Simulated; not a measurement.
# EuFe2P2 (I4/mmm): the volume at zero pressure, part 2 of 3

Where does the pressure of EuFe2P2 (I4/mmm) vanish?

DFT r²SCAN, scalar-relativistic, plane waves, PAW. The steps go on from the part before.

### 3 Another level, run 2

File input.yaml:

```yaml
crystal:
  lattice:
    - [-1.9022009265, 1.9022009265, 5.2780136124]
    - [1.9022009265, -1.9022009265, 5.2780136124]
    - [1.9022009265, 1.9022009265, -5.2780136124]
  atoms:
    - { symbol: Eu, position: [0.0, 0.0, 0.0], spin: 7.0 }
    - { symbol: Fe, position: [0.75, 0.25, 0.5], spin: 2.5 }
    - { symbol: Fe, position: [0.25, 0.75, 0.5], spin: 2.5 }
    - { symbol: P, position: [0.646249822, 0.646249822, 0.0] }
    - { symbol: P, position: [0.353750178, 0.353750178, 0.0] }
basis:
  ecutwfc: 500
  ecutrho_ratio: 4
kpoints:
  mp_grid: { grid: [14, 14, 14] }
hamiltonian:
  xc: r2scan
scf:
  occupations: { method: gaussian, width: 0.05 }
output:
  forces: true
  stress: true
  eigenvalues: true
  populations: true
magnetization:
  spin_polarized: true
relax:
  f_tol: 0.02
  max_steps: 40
  cell: { stress_tol: 0.2, fix: [volume] }
```

Started as:

```bash
dft run input.yaml --threads 2 --pin off --max-ram 5120MiB --backend cpu --events-out ev --progress --plain --runs-dir out
```

Standard output:

```text
Warning: RAYON_NUM_THREADS=2 ignored (pool sized by the plan → 2); use --threads N
basis.fft_grid_basis auto: the FFT boxes are laid along the combinations [[1, 0, 1], [0, 1, 1], [0, 0, 1]] of the cell's own vectors, 3.804, 3.804 and 5.924 Å long. The dense box has 30×30×45 points. Along the cell's own vectors, as sized, it would have 45×45×45, 2.25 times as many. Of the 16 symmetry operations that the crystal satisfies within crystal.symmetry.tolerance (time reversal apart; of a slab, those that keep its plane) the dense box along the cell's own vectors carries 16, and the one as laid loses 12 of those. basis.fft_grid_basis: typed keeps the cell's own vectors: state it where this run's energies or levels are differenced outside the engine with another run's, or held beside a run that keeps those vectors.
Eu: projections on atomic orbitals take those of the free atom [Kr 4d10] 4f7 5s2 5p6 5d0 6s2, of charge +0.00 (hamiltonian.pseudopotentials.projection_atoms); the dataset's partial waves leave at most 1.0e-3 of an orbital's norm unspanned inside its sphere
Engine: dft, aarch64-unknown-linux-gnu
Pseudopotentials: kind: paw
Pseudopotential: Eu, paw, valence charge 17, recommended cutoff 500 eV (meta_gga), Eu.paw
Pseudopotential: Fe, paw, valence charge 16, recommended cutoff 500 eV (meta_gga), Fe.paw
Pseudopotential: P, paw, valence charge 5, recommended cutoff 500 eV (meta_gga), P.paw
Functional definition: r2SCAN
  parameter k0 = 0.174
  parameter k1 = 0.065
  parameter a1 = 4.9479
  exchange = r2scan_x(k0 = k0, k1 = k1, a1 = a1)
  correlation = r2scan_c
Crystal: 5 atoms, lattice volume = 76.391 Å³
Basis set: ecut = 500 eV, 1935 PW (Γ), FFT grids on a1+a3, a2+a3, a3, exchange–correlation on 120×120×180 points (64 copies of the dense FFT grid, shifted against one another)
Bands: 43, of which v1, the nominal top of the filled ones, is band 30 counted from 1 (29 counted from 0)
Symmetry: 16 space group operations
Space group: I4/mmm (ITA 139), of the structure as read, at distance tolerance 4.2e-5 Å
Magnetic group: BNS 139.531 (UNI 1191), of the structure as read, at distance tolerance 4.2e-5 Å
k-points: 244 of 2744
Non-local potential: Eu, projectors of the file, l = 0: 3, l = 1: 2, l = 2: 2, l = 3: 3
Non-local potential: Fe, projectors of the file, l = 0: 3, l = 1: 2, l = 2: 3, l = 3: 1
Non-local potential: P, projectors of the file, l = 0: 2, l = 1: 2, l = 2: 2
PAW form: soft (Blöchl's): semilocal exchange-correlation on the pseudo side does not see the compensation charge
PAW frozen core: Eu, regenerated for the run's functional (the file was generated under x = pbe(κ = 0.804, μ = 0.2195149727645171), c = pbe(β = 0.06672455060314922))
PAW frozen core: Fe, regenerated for the run's functional (the file was generated under x = pbe(κ = 0.804, μ = 0.2195149727645171), c = pbe(β = 0.06672455060314922))
PAW frozen core: P, regenerated for the run's functional (the file was generated under x = pbe(κ = 0.804, μ = 0.2195149727645171), c = pbe(β = 0.06672455060314922))
PAW one-centre angular grid: Eu, 2702 points (default); XC on 160 Gauss nodes
PAW one-centre angular grid: Fe, 590 points (default); XC on 160 Gauss nodes
PAW one-centre angular grid: P, 302 points (default); XC on 160 Gauss nodes
Initial density: superposition of atomic densities (chi_scale 0.1, normalization cell)
Starting moments: Σ|m| = 12 μB on 3 of 5 sites
Initial wavefunctions: pseudopotential atomic-orbital guess
Functional: x = r2scan, c = r2scan; τ floored in thin density (d = 2e-4 eV/Å³)
SCF iter   1: F=—  HF=-19271.033263 eV  |F-HF|=—  |Δ(HF+E_count)|=         —  Δρ=4.32e-2 (↑3.39e-2 ↓4.32e-2)  dr2=2.34e0  dr2_τ=3.09e-2  dr2_m=3.43e-1  M=11.253 μB ∫|m|=11.591 μB  β_m=1.00  ethr=3.10e-3  ⟨swp⟩=6.9  Hψ=87702  notcnv=0  defer=3
Mixer restart at iter 1: flushing history
preconditioner: auto → Kerker (q_TF=auto, 2.613 Å⁻¹)  [metal: Δε(μ)=0.001 eV  Ē_g=10.499 eV  σ=0.050 eV  W_gap=0.01  n_scr=24 (ndim 8)  ℏωp=27.2 eV  f_vac=0.000  D(μ)=6.16/eV (n_scr^D=78)]
spin=Collinear: Kerker preconditioning applied to the charge; magnetization (m = ρ↑ − ρ↓) channel mixes plain (no charge-response kernel on spin).
SCF iter   2: F=—  HF=-19271.124277 eV  |F-HF|=—  |Δ(HF+E_count)|=   9.10e-2  Δρ=1.58e-2 (↑1.29e-2 ↓1.58e-2)  dr2=1.16e0  dr2_τ=5.53e-3  dr2_m=1.12e-2  M=11.022 μB ∫|m|=11.539 μB  β_m=1.00  ethr=3.10e-3  ⟨swp⟩=2.5  Hψ=40921  notcnv=0  defer=1322  κ⁻¹=1.0e0(r=1)
SCF iter   3: F=—  HF=-19271.898832 eV  |F-HF|=—  |Δ(HF+E_count)|=   7.75e-1  Δρ=1.47e-2 (↑1.13e-2 ↓1.47e-2)  dr2=1.21e0  dr2_τ=1.93e-3  dr2_m=7.16e-3  M=10.913 μB ∫|m|=11.471 μB  β_m=1.00  ethr=1.97e-3  ⟨swp⟩=2.0  Hψ=26348  notcnv=0  defer=1323  κ⁻¹=1.4e-2(r=2)
SCF iter   4: F=—  HF=-19272.961696 eV  |F-HF|=—  |Δ(HF+E_count)|=    1.06e0  Δρ=1.18e-2 (↑9.16e-3 ↓1.18e-2)  dr2=9.68e-1  dr2_τ=1.34e-3  dr2_m=5.11e-3  M=10.765 μB ∫|m|=11.339 μB  β_m=1.00  ethr=1.97e-3  ⟨swp⟩=2.4  Hψ=27761  notcnv=0  defer=1323  κ⁻¹=6.4e-3(r=3)
SCF iter   5: F=—  HF=-19273.382490 eV  |F-HF|=—  |Δ(HF+E_count)|=   4.21e-1  Δρ=8.80e-3 (↑8.80e-3 ↓8.16e-3)  dr2=2.28e-1  dr2_τ=2.53e-3  dr2_m=1.59e-3  M=10.252 μB ∫|m|=10.874 μB  β_m=1.00  ethr=1.64e-3  ⟨swp⟩=4.0  Hψ=50219  notcnv=0  defer=1360  κ⁻¹=9.8e-4(r=4)
SCF iter   6: F=—  HF=-19273.835174 eV  |F-HF|=—  |Δ(HF+E_count)|=         —  Δρ=1.13e-2 (↑1.13e-2 ↓9.39e-3)  dr2=3.31e-2  dr2_τ=9.72e-4  dr2_m=6.61e-2  M=9.929 μB ∫|m|=10.534 μB  β_m=1.00  ethr=3.86e-4  ⟨swp⟩=3.3  Hψ=47902  notcnv=0  defer=1411
Mixer restart at iter 6: flushing history
SCF iter   7: F=—  HF=-19275.402989 eV  |F-HF|=—  |Δ(HF+E_count)|=         —  Δρ=8.97e-2 (↑8.97e-2 ↓7.92e-2)  dr2=1.98e-1  dr2_τ=7.36e-2  dr2_m=4.83e0  M=7.460 μB ∫|m|=8.087 μB  β_m=1.00  ethr=5.61e-5  ⟨swp⟩=2.6  Hψ=41192  notcnv=0  defer=1413
Mixer restart at iter 7: flushing history
SCF iter   8: F=—  HF=-19274.214052 eV  |F-HF|=—  |Δ(HF+E_count)|=    1.19e0  Δρ=2.20e-2 (↑1.12e-2 ↓2.20e-2)  dr2=9.85e-2  dr2_τ=1.67e-3  dr2_m=1.89e-1  M=7.245 μB ∫|m|=7.585 μB  β_m=1.00  ethr=8.47e-5  ⟨swp⟩=3.8  Hψ=55094  notcnv=0  defer=1413
SCF iter   9: F=—  HF=-19274.175332 eV  |F-HF|=—  |Δ(HF+E_count)|=         —  Δρ=7.29e-3 (↑5.70e-3 ↓7.29e-3)  dr2=2.16e-2  dr2_τ=7.15e-4  dr2_m=2.56e-2  M=7.151 μB ∫|m|=7.422 μB  β_m=1.00  ethr=8.47e-5  ⟨swp⟩=2.7  Hψ=44947  notcnv=0  defer=1677
Mixer restart at iter 9: flushing history
SCF iter  10: F=—  HF=-19274.176947 eV  |F-HF|=—  |Δ(HF+E_count)|=   1.61e-3  Δρ=4.26e-3 (↑3.75e-3 ↓4.26e-3)  dr2=1.47e-2  dr2_τ=1.55e-4  dr2_m=8.39e-3  M=7.087 μB ∫|m|=7.334 μB  β_m=1.00  ethr=3.65e-5  ⟨swp⟩=2.1  Hψ=32113  notcnv=0  defer=1679  κ⁻¹=1.0e0(r=1)
SCF iter  11: F=—  HF=-19274.212828 eV  |F-HF|=—  |Δ(HF+E_count)|=   3.59e-2  Δρ=1.53e-3 (↑1.53e-3 ↓1.47e-3)  dr2=6.24e-3  dr2_τ=3.43e-5  dr2_m=5.47e-4  M=6.973 μB ∫|m|=7.204 μB  β_m=1.00  ethr=2.49e-5  ⟨swp⟩=3.0  Hψ=41235  notcnv=0  defer=1685  κ⁻¹=2.7e-2(r=2)
SCF iter  12: F=—  HF=-19274.254336 eV  |F-HF|=—  |Δ(HF+E_count)|=   4.15e-2  Δρ=8.70e-4 (↑8.70e-4 ↓6.81e-4)  dr2=6.00e-4  dr2_τ=6.43e-6  dr2_m=2.58e-4  M=6.802 μB ∫|m|=7.208 μB  β_m=1.00  ethr=1.06e-5  ⟨swp⟩=2.6  Hψ=42015  notcnv=0  defer=1685  κ⁻¹=7.2e-3(r=3)
SCF iter  13: F=—  HF=-19274.254586 eV  |F-HF|=—  |Δ(HF+E_count)|=   2.50e-4  Δρ=5.45e-4 (↑5.45e-4 ↓4.92e-4)  dr2=4.64e-4  dr2_τ=2.53e-6  dr2_m=1.52e-5  M=6.778 μB ∫|m|=7.229 μB  β_m=1.00  ethr=1.02e-6  ⟨swp⟩=2.6  Hψ=39791  notcnv=0  defer=1641  κ⁻¹=2.4e-3(r=4)
SCF iter  14: F=—  HF=-19274.255004 eV  |F-HF|=—  |Δ(HF+E_count)|=   4.17e-4  Δρ=2.69e-4 (↑2.69e-4 ↓1.95e-4)  dr2=1.72e-4  dr2_τ=8.35e-7  dr2_m=8.03e-6  M=6.785 μB ∫|m|=7.209 μB  β_m=1.00  ethr=7.86e-7  ⟨swp⟩=2.0  Hψ=36123  notcnv=0  defer=1641  κ⁻¹=7.4e-4(r=5)
SCF iter  15: F=—  HF=-19274.255090 eV  |F-HF|=—  |Δ(HF+E_count)|=   8.68e-5  Δρ=1.59e-4 (↑1.59e-4 ↓1.26e-4)  dr2=4.09e-5  dr2_τ=5.23e-7  dr2_m=5.22e-6  M=6.774 μB ∫|m|=7.218 μB  β_m=1.00  ethr=2.91e-7  ⟨swp⟩=2.0  Hψ=35732  notcnv=0  defer=1643  κ⁻¹=4.0e-4(r=6)
SCF iter  16: F=—  HF=-19274.255128 eV  |F-HF|=—  |Δ(HF+E_count)|=   3.77e-5  Δρ=1.26e-4 (↑1.06e-4 ↓1.26e-4)  dr2=1.47e-5  dr2_τ=3.58e-7  dr2_m=3.13e-6  M=6.776 μB ∫|m|=7.214 μB  β_m=1.00  ethr=6.94e-8  ⟨swp⟩=2.0  Hψ=35469  notcnv=0  defer=1641  κ⁻¹=2.5e-4(r=7)
SCF iter  17: F=—  HF=-19274.255143 eV  |F-HF|=—  |Δ(HF+E_count)|=   1.45e-5  Δρ=1.03e-4 (↑1.03e-4 ↓4.22e-5)  dr2=9.83e-6  dr2_τ=1.09e-7  dr2_m=1.77e-6  M=6.772 μB ∫|m|=7.218 μB  β_m=1.00  ethr=2.49e-8  ⟨swp⟩=2.0  Hψ=34048  notcnv=0  defer=1641  κ⁻¹=3.7e-5(r=8)
SCF iter  18: F=—  HF=-19274.255146 eV  |F-HF|=—  |Δ(HF+E_count)|=   3.00e-6  Δρ=9.98e-5 (↑9.98e-5 ↓4.50e-5)  dr2=6.01e-6  dr2_τ=5.18e-8  dr2_m=3.08e-6  M=6.769 μB ∫|m|=7.220 μB  β_m=1.00  ethr=1.67e-8  ⟨swp⟩=2.0  Hψ=35572  notcnv=0  defer=1641  κ⁻¹=2.6e-5(r=8)
SCF iter  19: F=—  HF=-19274.255140 eV  |F-HF|=—  |Δ(HF+E_count)|=   5.27e-6  Δρ=2.85e-5 (↑2.85e-5 ↓2.84e-5)  dr2=1.96e-6  dr2_τ=1.39e-8  dr2_m=1.56e-7  M=6.770 μB ∫|m|=7.219 μB  β_m=1.00  ethr=1.02e-8  ⟨swp⟩=2.1  Hψ=32556  notcnv=0  defer=1641  κ⁻¹=2.6e-5(r=8)
SCF iter  20: F=—  HF=-19274.255151 eV  |F-HF|=—  |Δ(HF+E_count)|=   1.03e-5  Δρ=1.84e-5 (↑1.24e-5 ↓1.84e-5)  dr2=5.86e-7  dr2_τ=2.13e-9  dr2_m=5.69e-8  M=6.772 μB ∫|m|=7.218 μB  β_m=1.00  ethr=3.32e-9  ⟨swp⟩=2.0  Hψ=35780  notcnv=0  defer=1641  κ⁻¹=3.4e-4(r=8)
SCF iter  21: F=—  HF=-19274.255153 eV  |F-HF|=—  |Δ(HF+E_count)|=   2.19e-6  Δρ=9.80e-6 (↑5.64e-6 ↓9.80e-6)  dr2=1.41e-7  dr2_τ=8.06e-10  dr2_m=1.79e-8  M=6.772 μB ∫|m|=7.217 μB  β_m=1.00  ethr=9.93e-10  ⟨swp⟩=2.0  Hψ=35873  notcnv=0  defer=1641  κ⁻¹=3.0e-4(r=8)
SCF iter  22: F=—  HF=-19274.255153 eV  |F-HF|=—  |Δ(HF+E_count)|=   2.21e-7  Δρ=4.37e-6 (↑2.86e-6 ↓4.37e-6)  dr2=2.08e-8  dr2_τ=2.46e-10  dr2_m=4.05e-9  M=6.772 μB ∫|m|=7.217 μB  β_m=1.00  ethr=2.39e-10  ⟨swp⟩=2.0  Hψ=34464  notcnv=0  defer=1641  κ⁻¹=4.8e-5(r=8)
SCF iter  23: F=—  HF=-19274.255153 eV  |F-HF|=—  |Δ(HF+E_count)|=   5.86e-8  Δρ=2.65e-6 (↑2.65e-6 ↓2.02e-6)  dr2=7.36e-9  dr2_τ=7.20e-11  dr2_m=9.12e-10  M=6.773 μB ∫|m|=7.217 μB  β_m=1.00  ethr=3.53e-11  ⟨swp⟩=2.0  Hψ=35855  notcnv=0  defer=1641  κ⁻¹=3.4e-5(r=8)
SCF iter  24: F=-19274.255153 eV  HF=-19274.255153 eV  |F-HF|=3.67e-8  |Δ(HF+E_count)|=  8.80e-10  Δρ=9.16e-6 (↑9.16e-6 ↓2.85e-6)  dr2=6.85e-8  dr2_τ=1.25e-10  dr2_m=1.49e-8  M=6.773 μB ∫|m|=7.217 μB  ethr=1.25e-11  ⟨swp⟩=10.4  Hψ=94618  notcnv=0
SCF 1 converged in 24 iterations: F = -19274.255153 eV  dr2 = 6.85e-8
relax step   1: F+E_penalty+E_count = -19274.25515302 eV  Δ(F+E_penalty+E_count) = +0.000e0 eV  max|allowed force component| = 5.196e-1 eV/Å  Δτ_max = 0.0000 Å  P = -2.231 GPa  Ω = 76.391 Å³  fix = [volume]  reactions: volume -2.231 GPa  (24 SCF iters, dr2 threshold 1.00e-7 eV, accepted)
[... 24 lines left out ...]
relax step   2: F+E_penalty+E_count = -19274.27374503 eV  Δ(F+E_penalty+E_count) = -1.859e-2 eV  max|allowed force component| = 2.075e-1 eV/Å  Δτ_max = 0.0214 Å  P = -1.011 GPa  Ω = 76.391 Å³  energy of the carried Pulay correction = -7.763e-18 eV  fix = [volume]  reactions: volume -1.011 GPa  (16 SCF iters, dr2 threshold 5.00e-7 eV, accepted)
[... 20 lines left out ...]
relax step   3: F+E_penalty+E_count = -19274.27967283 eV  Δ(F+E_penalty+E_count) = -5.928e-3 eV  max|allowed force component| = 4.670e-2 eV/Å  Δτ_max = 0.0179 Å  P = +0.350 GPa  Ω = 76.391 Å³  energy of the carried Pulay correction = -2.329e-17 eV  fix = [volume]  reactions: volume +0.350 GPa  (16 SCF iters, dr2 threshold 5.00e-7 eV, accepted)
[... 17 lines left out ...]
relax step   4: F+E_penalty+E_count = -19274.27981014 eV  Δ(F+E_penalty+E_count) = -1.373e-4 eV  max|allowed force component| = 5.246e-3 eV/Å  Δτ_max = 0.0024 Å  P = +0.252 GPa  Ω = 76.391 Å³  energy of the carried Pulay correction = -2.329e-17 eV  fix = [volume]  reactions: volume +0.252 GPa  (13 SCF iters, dr2 threshold 1.36e-7 eV, accepted)
[... 17 lines left out ...]
relax step   5: F+E_penalty+E_count = -19274.27983484 eV  Δ(F+E_penalty+E_count) = -2.470e-5 eV  max|allowed force component| = 5.376e-3 eV/Å  Δτ_max = 0.0000 Å  P = +0.250 GPa  Ω = 76.391 Å³  fix = [volume]  reactions: volume +0.250 GPa  stress off target by 4.30e-2 GPa on what of the cell is left free  SCF on the basis re-selected at this cell (its energy is not comparable with the rows above)  (12 SCF iters)
basis re-selected at this cell: Δ(F+E_penalty+E_count) = -2.470e-5 eV, ΔP = -0.001 GPa vs the last step (what re-selecting the basis moved, of the pressure what is left beyond the Pulay correction that the steps carried, after the strain that the cell walked since its last selection, with what the two solves' SCF thresholds leave and, on support functions, any second-order correction that the steps lacked; it is no measure of the basis error at this ecutwfc). This SCF's stress stands 4.30e-2 GPa from its target on what of the cell is left free (relax.cell.stress_tol is 2.00e-1 GPa) and its largest allowed force component is 5.38e-3 eV/Å (relax.f_tol is 2.00e-2 eV/Å): within both
SCF converged after 12 iterations
Stability not checked: this state was not tested for a lower state beside it, because the mixer in use, unlike msr1, does not test its closes by its own steps (another_mixer; see scf.mixing.algorithm and scf.lower_state_search)
Magnetization: 6.7626 μB (32.8813 up, 26.1187 down)
Absolute magnetization: 7.2340 μB (∫|ρ↑−ρ↓|, with the PAW one-centre terms)
Spin contamination: 0.2137 ħ² per cell (⟨S²⟩ above its minimum at these occupations)
Per-site moments (μB) at R_I (Å): [(6.740941528416455, 1.2849381943218452), (-0.08383960853728317, 0.8960354899463987), (-0.08383960853728306, 0.8960354899463987), (-0.02189660931937707, 0.8960354899463989), (-0.02189660931937727, 0.8960354899463987)]
Free energy (F): -19274.279835 eV
Harris-Foulkes:  -19274.279835 eV  (|F-HF|=3.24e-10)
Internal energy: -19274.276284 eV  (E = F + TS)
E sigma→0 (E₀):  -19274.278060 eV
Entropy (-TS):   -0.003551 eV (-0.710 meV/atom)
Fermi energy:    14.907487 eV
--- Per-component energies (eV) ---
  E_band       = -458.956938
  E_kinetic    = 1222.831578
  E_local      = -7752.128138  (includes V_loc(G=0)·N_el)
  E_nonlocal   = 962.298297
  E_hartree    = 3318.777253
  E_xc         = -524.919526
  E_vxc        = -708.041527  (∫ρ·V_xc dr)
  E_paw        = -10307.184282  (= ΣΔE_a)
  E_vpaw       = -865.789787  (= ΣTr[D̂ρ^β])
  E_aug_tail   = 0.000525  (compensation charges beyond the density's cutoff)
  E_vtau       = 44.320357  (kinetic-family band-sum trace: ∫τ·v_τ [+ j·A + Jᵃ·Aᵃ] dr)
  E_ewald      = -6193.472099
  E_core_change = -0.479891  (= ΣΔE_core)
  E_smearing   = -0.003551  (= −TS)
  E_closure    = -0.000000  (closes the sum)
  Σ components = -19274.279835   (vs F -19274.279835, Δ=0.00e0)
--- Forces (eV/Å), atoms counted from 1 ---
  atom   1  Eu    -0.00000000    -0.00000000     0.00000000
  atom   2  Fe    -0.00000000     0.00000000     0.00000000
  atom   3  Fe     0.00000000     0.00000000    -0.00000000
  atom   4  P     -0.00000000    -0.00000000    -0.00537639
  atom   5  P      0.00000000    -0.00000000     0.00537639
  max |Σ_I F_I| component: 3.12e-17 eV/Å
--- Stress (GPa, compression-positive) ---
        0.228825       0.000000       0.000000
        0.000000       0.228825       0.000000
        0.000000      -0.000000       0.293254
  P = ⅓ Tr σ = 0.2503 GPa (2.503 kbar)
--- Band table (eV; the first three rows and the last of 488) ---
  k-point 0 ↑: bands = ["-75.0366", "-75.0098", "-39.9535", "-39.9535", "-39.8217", "-39.8217", "-39.5973", "-39.5655", "-27.7210", "-5.9007", "-5.7834", "-5.7834", "1.2375", "3.9430", "8.3814", "10.4494", "10.5668", "10.5668", "11.1801", "11.1801", "11.8246", "13.6816", "14.1173", "14.2745", "14.3616", "14.3616", "14.4179", "14.4455", "14.5291", "14.5291", "14.6492", "14.6492", "14.7907", "14.8527", "15.7473", "17.9494", "17.9494", "19.0959", "19.5650", "19.6870", "19.9813", "20.2714", "20.5091"]
[... 3 lines left out ...]
--- Relaxed structure (4 steps of the walk, 4 accepted, 1 SCFs on fresh bases) ---
  F+E_penalty+E_count = -19274.27983484 eV   max|allowed force component| = 5.376e-3 eV/Å   (the final SCF, on the basis selected at the relaxed cell)
  cell:  # Å, volume = 76.3912 Å³
    - [-1.8878235430261958, 1.8878235430261958, 5.358712877642724]
    - [1.8878235430261958, -1.8878235430261958, 5.358712877642724]
    - [1.8878235430261958, 1.8878235430261958, -5.358712877642724]
  atoms:
    - { symbol: Eu, position: [2.054186010317052e-19, 2.0541860103170517e-19, -3.092793219179091e-35] }
    - { symbol: Fe, position: [0.75, 0.25, 0.49999999999999994] }
    - { symbol: Fe, position: [0.25, 0.75, 0.49999999999999994] }
    - { symbol: P, position: [0.6497402691833597, 0.6497402691833597, 1.5172467253702965e-35] }
    - { symbol: P, position: [0.3502597308166403, 0.3502597308166403, 2.0124911333685632e-35] }
--- Löwdin populations: 5 sites ---
  site symbol       q [e]    m [muB]
     0     Eu     17.1167     6.9931
     1     Fe     15.7262    -0.0849
     2     Fe     15.7262    -0.0849
     3      P      4.9330    -0.0415
     4      P      4.9330    -0.0415
  spilling = 0.009576 (of n_electrons = 59.000000)
```

It took 28 min on 2 threads of Arm Neoverse N1, shared host; peak memory 1.6 GiB.

The steps of the relaxation:

| step | energy from step 1 (meV/atom) | largest force component (eV/Å) | pressure (GPa) | volume (Å³/atom) |
| --- | --- | --- | --- | --- |
| 1 | 0.0 | 0.520 | -2.23 | 15.278 |
| 2 | -3.7 | 0.207 | -1.01 | 15.278 |
| 3 | -4.9 | 0.047 | 0.35 | 15.278 |
| 4 | -4.9 | 0.005 | 0.25 | 15.278 |
| 5 | -4.9 | 0.005 | 0.25 | 15.278 |

Step 1 is the start. Step 5 repeats the geometry before it on a plane-wave basis chosen anew for the final cell, which leaves the energy as it was.

This gives: volume 15.278 Å³/atom, pressure 0.25 GPa, a metal on this mesh, moments in the atoms' spheres Eu 6.74; Fe -0.08 μB.

(Continued in part 3 of 3.)
